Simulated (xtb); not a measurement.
**CH4ClGeS (SMILES C[S][GeH][Cl]) at GFN2-xTB**

Aim: a geometry optimisation of CH4ClGeS. 

The results are computed with xtb 6.7.1 later snapshot.

5 further runs of the same task are left out: 5 set aside as unsound or not needed.

### 1 The structure to begin with

CH4ClGeS has 8 atoms, charge 0, and is taken as a doublet. As SMILES, `C[S][GeH][Cl]`. All atoms were displaced at random from a relaxed shape. The run starts from this shape.

Bond lengths: C1–S2 1.904 Å, S2–Ge3 2.348 Å, Ge3–Cl4 1.989 Å, C1–H5 1.041 Å, C1–H6 1.147 Å, C1–H7 1.145 Å, Ge3–H8 1.611 Å. Angles: C1–S2–Ge3 98.2°, S2–Ge3–Cl4 101.2°, S2–C1–H5 106.8°, S2–C1–H6 109.5°, S2–C1–H7 100.7°, S2–Ge3–H8 96.7°, Cl4–Ge3–H8 107.9°, H5–C1–H6 118.7°, H5–C1–H7 115.0°, H6–C1–H7 104.5°.

### 2 A structure relaxation at GFN2-xTB

input.xyz

```xyz
8

C     -1.25506     0.49135     0.52420
S      0.50286     1.12314     0.15415
Ge     1.23880    -0.68422    -1.15096
Cl     3.19883    -0.35187    -1.19977
H     -1.89346     0.96761    -0.14623
H     -1.25083    -0.65456     0.56212
H     -1.37198     0.81356     1.61640
H      0.95827    -1.83292    -0.05675
```

Command:

```bash
$ xtb input.xyz --uhf 1 -o extreme > input.out
```

The program printed:

```text
* xtb version 6.7.1
   ID    Z sym.   atoms
    1    6 C      1
    2   16 S      2
    3   32 Ge     3
    4   17 Cl     4
    5    1 H      5-8

           -------------------------------------------------
          |                Calculation Setup                |
           -------------------------------------------------

          program call               : xtb input.xyz --uhf 1 -o extreme
          coordinate file            : input.xyz
          omp threads                :                     1

           -------------------------------------------------
          |                 G F N 2 - x T B                 |
           -------------------------------------------------

      * Hamiltonian:
        H0-scaling (s, p, d)           1.850000    2.230000    2.230000
        zeta-weighting                 0.500000
      * Dispersion:
        s8                             2.700000
        a1                             0.520000
        a2                             5.000000
        s9                             5.000000
      * Repulsion:
        kExp                           1.500000    1.000000
        rExp                           1.000000
      * Coulomb:
        alpha                          2.000000
        third order                    shell-resolved
        anisotropic                    true
        a3                             3.000000
        a5                             4.000000
        cn-shift                       1.200000
        cn-exp                         4.000000
        max-rad                        5.000000

          ...................................................
          :                      SETUP                      :
          :.................................................:
          :  # basis functions                  38          :
          :  # atomic orbitals                  35          :
          :  # shells                           15          :
          :  # electrons                        25          :
          :  max. iterations                   250          :
          :  Hamiltonian                  GFN2-xTB          :
          :  restarted?                      false          :
          :  GBSA solvation                  false          :
          :  PC potential                    false          :
          :  electronic temp.          300.0000000     K    :
          :  accuracy                    1.0000000          :
          :  -> integral cutoff          0.2500000E+02      :
          :  -> integral neglect         0.1000000E-07      :
          :  -> SCF convergence          0.1000000E-05 Eh   :
          :  -> wf. convergence          0.1000000E-03 e    :
          :  Broyden damping             0.4000000          :
          :  net charge                          0          :
          :  unpaired electrons                  1          :
          ...................................................

 iter      E             dE          RMSdq      gap      omega  full diag
   1    -13.6417464 -0.136417E+02  0.912E+00    4.01       0.0  T
   2    -13.5143126  0.127434E+00  0.118E+01    1.41       1.0  T
   3    -13.9576982 -0.443386E+00  0.569E+00    3.41       1.0  T
[... 13 lines of this table left out ...]
  17    -13.9980970  0.127738E-10  0.882E-04    3.95      40.1  T

   *** convergence criteria satisfied after 17 iterations ***

         #    Occupation            Energy/Eh            Energy/eV
      -------------------------------------------------------------
         1        2.0000           -1.0617034             -28.8904
       ...           ...                  ...                  ...
         7        2.0000           -0.4755231             -12.9396
         8        2.0000           -0.4644790             -12.6391
         9        2.0000           -0.4568483             -12.4315
[... 8 lines of this table left out ...]
        18                         -0.0173347              -0.4717
       ...                                ...                  ...
        35                          1.2391718              33.7196
      -------------------------------------------------------------
                  HL-Gap            0.1450984 Eh            3.9483 eV
             Fermi-level           -0.3287195 Eh           -8.9449 eV

 SCC (total)                   0 d,  0 h,  0 min,  0.007 sec
 SCC setup                      ...        0 min,  0.000 sec (  0.997%)
 Dispersion                     ...        0 min,  0.000 sec (  0.388%)
 classical contributions        ...        0 min,  0.000 sec (  0.096%)
 integral evaluation            ...        0 min,  0.001 sec ( 11.681%)
 iterations                     ...        0 min,  0.005 sec ( 65.810%)
 molecular gradient             ...        0 min,  0.001 sec ( 19.508%)
 printout                       ...        0 min,  0.000 sec (  1.357%)

[... 3 lines left out ...]
         :: total energy             -13.935800994072 Eh    ::
[... 32 lines left out ...]
          :   energy convergence         0.5000000E-07 Eh   :
          :   grad. convergence          0.5000000E-04 Eh/α :
[... 26 lines left out ...]
 * total energy  :   -13.9358010 Eh     change       -0.1160398E-08 Eh
[... 16 lines left out ...]
 * total energy  :   -13.9500087 Eh     change       -0.1420774E-01 Eh
[... 16 lines left out ...]
 * total energy  :   -13.9514847 Eh     change       -0.1476000E-02 Eh
[... 16 lines left out ...]
 * total energy  :   -13.9517626 Eh     change       -0.2778313E-03 Eh
[... 16 lines left out ...]
 * total energy  :   -13.9517834 Eh     change       -0.2083235E-04 Eh
[... 16 lines left out ...]
 * total energy  :   -13.9517897 Eh     change       -0.6306382E-05 Eh
[... 16 lines left out ...]
 * total energy  :   -13.9517927 Eh     change       -0.3030105E-05 Eh
[... 18 lines left out ...]
 * total energy  :   -13.9517929 Eh     change       -0.1542570E-06 Eh
[... 18 lines left out ...]
 * total energy  :   -13.9517938 Eh     change       -0.9196218E-06 Eh
[... 16 lines left out ...]
 * total energy  :   -13.9517940 Eh     change       -0.1862058E-06 Eh
[... 17 lines left out ...]
 * total energy  :   -13.9517942 Eh     change       -0.1746468E-06 Eh
[... 17 lines left out ...]
 * total energy  :   -13.9517944 Eh     change       -0.2096147E-06 Eh
[... 17 lines left out ...]
 * total energy  :   -13.9517946 Eh     change       -0.1718331E-06 Eh
[... 15 lines left out ...]
 * total energy  :   -13.9517947 Eh     change       -0.1228649E-06 Eh
[... 16 lines left out ...]
 * total energy  :   -13.9517948 Eh     change       -0.9411666E-07 Eh
[... 15 lines left out ...]
 * total energy  :   -13.9517948 Eh     change       -0.6723148E-07 Eh
[... 16 lines left out ...]
 * total energy  :   -13.9517949 Eh     change       -0.5201502E-07 Eh
[... 16 lines left out ...]
 * total energy  :   -13.9517949 Eh     change       -0.4012197E-07 Eh
[... 4 lines left out ...]
   *** GEOMETRY OPTIMIZATION CONVERGED AFTER 18 ITERATIONS ***
[... 2 lines left out ...]
 total energy gain   :        -0.0159939 Eh      -10.0363 kcal/mol
[... 15 lines left out ...]
 final structure:
[... 31 lines left out ...]
          |                Final Singlepoint                |
[... 18 lines left out ...]
          :  -> SCF convergence          0.1000000E-05 Eh   :
          :  -> wf. convergence          0.1000000E-03 e    :
[... 10 lines left out ...]
   *** convergence criteria satisfied after 3 iterations ***

         #    Occupation            Energy/Eh            Energy/eV
      -------------------------------------------------------------
         1        2.0000           -1.0496279             -28.5618
       ...           ...                  ...                  ...
         7        2.0000           -0.4881112             -13.2822
         8        2.0000           -0.4545822             -12.3698
         9        2.0000           -0.4448554             -12.1051
[... 8 lines of this table left out ...]
        18                         -0.0121223              -0.3299
       ...                                ...                  ...
        35                          1.0186489              27.7188
      -------------------------------------------------------------
                  HL-Gap            0.1604760 Eh            4.3668 eV
             Fermi-level           -0.3323599 Eh           -9.0440 eV

 SCC (total)                   0 d,  0 h,  0 min,  0.003 sec
 SCC setup                      ...        0 min,  0.000 sec (  1.265%)
 Dispersion                     ...        0 min,  0.000 sec (  0.407%)
 classical contributions        ...        0 min,  0.000 sec (  0.165%)
 integral evaluation            ...        0 min,  0.001 sec ( 23.692%)
 iterations                     ...        0 min,  0.001 sec ( 30.298%)
 molecular gradient             ...        0 min,  0.001 sec ( 41.097%)
 printout                       ...        0 min,  0.000 sec (  2.726%)

         :::::::::::::::::::::::::::::::::::::::::::::::::::::
         ::                     SUMMARY                     ::
         :::::::::::::::::::::::::::::::::::::::::::::::::::::
         :: total energy             -13.951794928298 Eh    ::
         :: gradient norm              0.000018248811 Eh/a0 ::
         :: HOMO-LUMO gap              4.366773798525 eV    ::
         ::.................................................::
         :: SCC energy               -14.017609828457 Eh    ::
         :: -> isotropic ES           -0.005119736387 Eh    ::
         :: -> anisotropic ES          0.000593415068 Eh    ::
         :: -> anisotropic XC          0.005061824747 Eh    ::
         :: -> dispersion             -0.005786314790 Eh    ::
         :: repulsion energy           0.065814900159 Eh    ::
         :: add. restraining           0.000000000000 Eh    ::
         :: total charge               0.000000000000 e     ::
         :::::::::::::::::::::::::::::::::::::::::::::::::::::

           -------------------------------------------------
          |                Property Printout                |
           -------------------------------------------------

    * Orbital Energies and Occupations

         #    Occupation            Energy/Eh            Energy/eV
      -------------------------------------------------------------
         1        2.0000           -1.0496279             -28.5618
         2        2.0000           -0.7211592             -19.6237
         3        2.0000           -0.6333961             -17.2356
[... 20 lines of this table left out ...]
        24                          0.0245282               0.6674
       ...                                ...                  ...
        35                          1.0186489              27.7188
      -------------------------------------------------------------
                  HL-Gap            0.1604760 Eh            4.3668 eV
             Fermi-level           -0.3323599 Eh           -9.0440 eV

     #   Z          covCN         q      C6AA      α(0)
     1   6          3.745    -0.057    21.677     6.642
     2  16          1.845    -0.191   149.155    20.556
     3  32          2.559     0.271   216.503    28.814
[... 4 lines of this table left out ...]
     8   1          0.869    -0.057     4.290     3.244

 Mol. C6AA /au·bohr⁶  :       2302.677977
 Mol. C8AA /au·bohr⁸  :     114415.555346
 Mol. α(0) /au        :         81.706502

Wiberg/Mayer (AO) data.
largest (>0.10) Wiberg bond orders for each atom

 ---------------------------------------------------------------------------
     #   Z sym  total        # sym  WBO       # sym  WBO       # sym  WBO
 ---------------------------------------------------------------------------
     1   6      3.976 --     2      1.008     5      0.982     6      0.975
                             7      0.974
     2  16      2.220 --     1      1.008     3      0.971     8      0.131
     3  32      2.994 --     4      1.201     2      0.971     8      0.772
     4  17      1.357 --     3      1.201
     5   1      0.995 --     1      0.982
     6   1      0.996 --     1      0.975
     7   1      0.991 --     1      0.974
     8   1      0.970 --     3      0.772     2      0.131
 ---------------------------------------------------------------------------

Topologies differ in total number of bonds
Writing topology from bond orders to xtbtopo.mol

molecular dipole:
                 x           y           z       tot (Debye)
 q only:       -1.161      -0.296      -0.057
   full:       -1.264      -0.409      -0.043       3.377
molecular quadrupole (traceless):
                xx          xy          yy          xz          yz          zz
 q only:       -4.238      -0.516       0.697       0.687       0.773       3.541
  q+dip:       -3.865      -0.823      -0.428       1.492      -0.714       4.293
   full:       -3.988      -0.886      -0.316       0.984       0.409       4.304

           -------------------------------------------------
          |                Geometry Summary                 |
           -------------------------------------------------

      molecular mass/u    :      156.1877740
   center of mass at/Å    :        1.2716019      -0.1345670      -0.7299090
  moments of inertia/u·Å² :        0.7683359E+02   0.3517007E+03   0.4156468E+03
rotational constants/cm⁻¹ :        0.2194045E+00   0.4793175E-01   0.4055759E-01

 * 4 selected distances

     #   Z          #   Z                                           value/Å
     3  32          4  17                                         2.1447623 (max)
     1   6          5   1                                         1.0855585
     1   6          6   1                                         1.0871731
     1   6          7   1                                         1.0853898 (min)

 * 2 distinct bonds (by element types)

   Z      Z             #   av. dist./Å        max./Å        min./Å
   1 H    6 C           3     1.0860405     1.0871731     1.0853898
  17 Cl  32 Ge          1     2.1447623     2.1447623     2.1447623

optimized geometry written to: xtbopt.xyz

           -------------------------------------------------
          | TOTAL ENERGY              -13.951794928298 Eh   |
          | GRADIENT NORM               0.000018248811 Eh/α |
          | HOMO-LUMO GAP               4.366773798525 eV   |
           -------------------------------------------------

------------------------------------------------------------------------
------------------------------------------------------------------------
 total:
 * wall-time:     0 d,  0 h,  0 min,  0.098 sec
 *  cpu-time:     0 d,  0 h,  0 min,  0.098 sec
 * ratio c/w:     1.000 speedup
 SCF:
 * wall-time:     0 d,  0 h,  0 min,  0.007 sec
 *  cpu-time:     0 d,  0 h,  0 min,  0.007 sec
 * ratio c/w:     1.000 speedup
 ANC optimizer:
 * wall-time:     0 d,  0 h,  0 min,  0.083 sec
 *  cpu-time:     0 d,  0 h,  0 min,  0.083 sec
 * ratio c/w:     1.000 speedup
```

Standard error:

```text
normal termination of xtb
```

Wall time 0.11 s (1 thread of Arm Neoverse V1, shared host).

Step by step:

| step | energy from the first frame kept (eV) |
| --- | --- |
| 0 | 0.0000 |
| 1 | -0.3866 |
| 2 | -0.4268 |
| 3 | -0.4343 |
| 4 | -0.4349 |
| 5 | -0.4351 |
| 6 | -0.4352 |
| 7 | -0.4352 |
| 8 | -0.4352 |
| 9 | -0.4352 |
| 10 | -0.4352 |
| 11 | -0.4352 |
| 12 | -0.4352 |
| 13 | -0.4352 |
| 14 | -0.4352 |
| 15 | -0.4352 |
| 16 | -0.4352 |
| 17 | -0.4352 |

After the run. Bond lengths: C1–S2 1.819 Å, S2–Ge3 2.302 Å, Ge3–Cl4 2.145 Å, C1–H5 1.086 Å, C1–H6 1.087 Å, C1–H7 1.085 Å, Ge3–H8 1.641 Å. Angles: C1–S2–Ge3 99.8°, S2–Ge3–Cl4 103.6°, S2–C1–H5 109.1°, S2–C1–H6 110.6°, S2–C1–H7 106.5°, S2–Ge3–H8 97.5°, Cl4–Ge3–H8 101.2°, H5–C1–H6 111.0°, H5–C1–H7 109.7°, H6–C1–H7 109.9°.

### 3 Results

At GFN2-xTB:

```
                      quantity          value
       total energy at the end   -13.95179 Eh
                 dipole moment         3.38 D
   HOMO energy (partly filled)       -9.98 eV
                   LUMO energy       -5.62 eV
             dispersion energy  -15.19 kJ/mol
mean polarisability (D4 model)     81.7 bohr³
```

**Reading.** At the final geometry: Bond lengths: C1–S2 1.819 Å, S2–Ge3 2.302 Å, Ge3–Cl4 2.145 Å, C1–H5 1.086 Å, C1–H6 1.087 Å, C1–H7 1.085 Å, Ge3–H8 1.641 Å. Angles: C1–S2–Ge3 99.8°, S2–Ge3–Cl4 103.6°, S2–C1–H5 109.1°, S2–C1–H6 110.6°, S2–C1–H7 106.5°, S2–Ge3–H8 97.5°, Cl4–Ge3–H8 101.2°, H5–C1–H6 111.0°, H5–C1–H7 109.7°, H6–C1–H7 109.9°. The optimisation took 18 steps and changed the energy by -0.435 eV.
